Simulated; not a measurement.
Consider vertical energies of changing the electron count of CH₅BClNSi, SMILES Cl[SiH]1BCN1 (the DFT code, driven from Python).

The script, `ip_ch5bclnsi.py`:
```python
# -*- coding: utf-8 -*-
"""Vertical ionisation energy and electron affinity of CH5BClNSi."""

import dft as az


def energy(molecule, charge=0, unpaired=0):
    calc = (
        molecule.calculation()
        .basis(gaussian="def2-SVPD")
        .functional("cam_b3lyp")
    )
    if charge:
        calc = calc.charge(charge)
    if unpaired:
        calc = calc.spin("collinear", total=unpaired)
    report = calc.run(threads=1).report
    if report["published_state_doubts"]:
        print("  doubts:", report["published_state_doubts"])
    return report["free_energy_ev"]

system = (
    az.Crystal.molecule()
    .atom("Cl", (-2.0941, 1.7955, 0.8187))
    .atom("Si", (-0.2227, 1.1209, 0.3947))
    .atom("B", (0.0202, -0.6569, 1.055))
    .atom("C", (0.0741, -1.0074, -0.5187))
    .atom("N", (-0.1694, 0.2809, -1.1723))
    .atom("H", (0.8985, 2.0759, 0.5862))
    .atom("H", (0.7357, -1.0683, 1.9641))
    .atom("H", (0.9783, -1.5008, -0.8478))
    .atom("H", (-0.8721, -1.6482, -0.6916))
    .atom("H", (0.7346, 0.5572, -1.5852))
)

# total-energy differences at one geometry
parent = energy(system, 0, 0)
cation = energy(system, 1, 1)
print(f"E(N)   = {parent:.5f} eV")
print(f"E(N-1) = {cation:.5f} eV  (1 unpaired)")
print(f"vertical ionisation energy {cation - parent:.3f} eV")
anion = energy(system, -1, 1)
print(f"E(N+1) = {anion:.5f} eV  (1 unpaired)")
print(f"vertical electron affinity {parent - anion:.3f} eV" + ("" if anion < parent else " (unbound in this basis)"))
print(f"fundamental gap IP - EA = {cation + anion - 2 * parent:.3f} eV")
```

What does it cost to change the electron count at this fixed geometry?

At this unrelaxed geometry removing an electron costs 9.25 eV and adding one releases 0.84 eV.

The run itself:

`python ip_ch5bclnsi.py` gives:
```text
E(N)   = -23674.50550 eV
E(N-1) = -23665.26030 eV  (1 unpaired)
vertical ionisation energy 9.245 eV
E(N+1) = -23675.34453 eV  (1 unpaired)
vertical electron affinity 0.839 eV
fundamental gap IP - EA = 8.406 eV
```

Reading the output:
- Total energies depend on the basis set; only differences at equal settings carry meaning.
- The geometry is a force-field or estimated start, not a minimum of this method, and the basis set is short of its limit. All parts are taken at fixed geometry, without zero-point energy. At an unrelaxed start these energies can be a whole eV from those at the minimum, and a small affinity can change sign.
- Run time: 54 s on 1 thread of Arm Neoverse V2, on a shared host, peak memory 0.9 GiB.
